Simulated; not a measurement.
This script makes vertical energies of changing the electron count of FGeH₄NO₂, SMILES [NH2][Ge]([OH])([OH])[F] with the DFT code, driven from Python.

`fgeh4no2.py`:
```python
"""Vertical ionisation energy of FGeH4NO2."""

import dft as az
from ase import Atoms


def total_energy(molecule, charge=0, unpaired=0):
    calc = molecule.calculation().basis(gaussian="def2-TZVP").functional("b3lyp")
    if charge:
        calc = calc.charge(charge)
    if unpaired:
        calc = calc.spin("collinear", total=unpaired)
    return calc.run(threads=1, pin="off").report["free_energy_ev"]


def main() -> None:
    atoms = Atoms(["N", "Ge", "O", "O", "F", "H", "H", "H", "H"], positions=[
        [-0.1618, 0.1847, -1.39],
        [0.0504, 0.1059, 0.439],
        [0.7069, -1.4928, 0.8269],
        [-1.4364, 0.3266, 1.2784],
        [1.1678, 1.3595, 0.9378],
        [-0.5642, 1.2096, -1.593],
        [0.7595, 0.1643, -1.8417],
        [1.6422, -1.5062, 0.3512],
        [-2.0761, -0.3979, 0.9744],
    ])
    molecule = az.Crystal.molecule_from_ase(atoms)

    # total-energy differences at one geometry
    parent = total_energy(molecule, 0, 0)
    cation = total_energy(molecule, 1, 1)
    print(f"E(N)   = {parent:.5f} eV")
    print(f"E(N-1) = {cation:.5f} eV  (1 unpaired)")
    print(f"vertical ionisation energy {cation - parent:.3f} eV")


if __name__ == "__main__":
    main()
```

What does it cost to change the electron count at this fixed geometry?

At this unrelaxed geometry removing an electron costs 10.86 eV.

The output:

Running `python fgeh4no2.py` prints:
```text
E(N)   = -64892.00462 eV
E(N-1) = -64881.14430 eV  (1 unpaired)
vertical ionisation energy 10.860 eV
```

Total energies depend on the basis set; only differences at equal settings carry meaning. The geometry is a force-field or estimated start, not a minimum of this method, and the basis set is short of its limit. All parts are taken at fixed geometry, without zero-point energy. At an unrelaxed start these energies can be a whole eV from those at the minimum, and a small affinity can change sign. b3lyp holds the VWN-RPA fit, as in Gaussian; the form of ORCA and Turbomole is b3lyp5. Run time: 63 s on 1 thread of Arm Neoverse V1, on a shared host, peak memory 0.75 GiB.
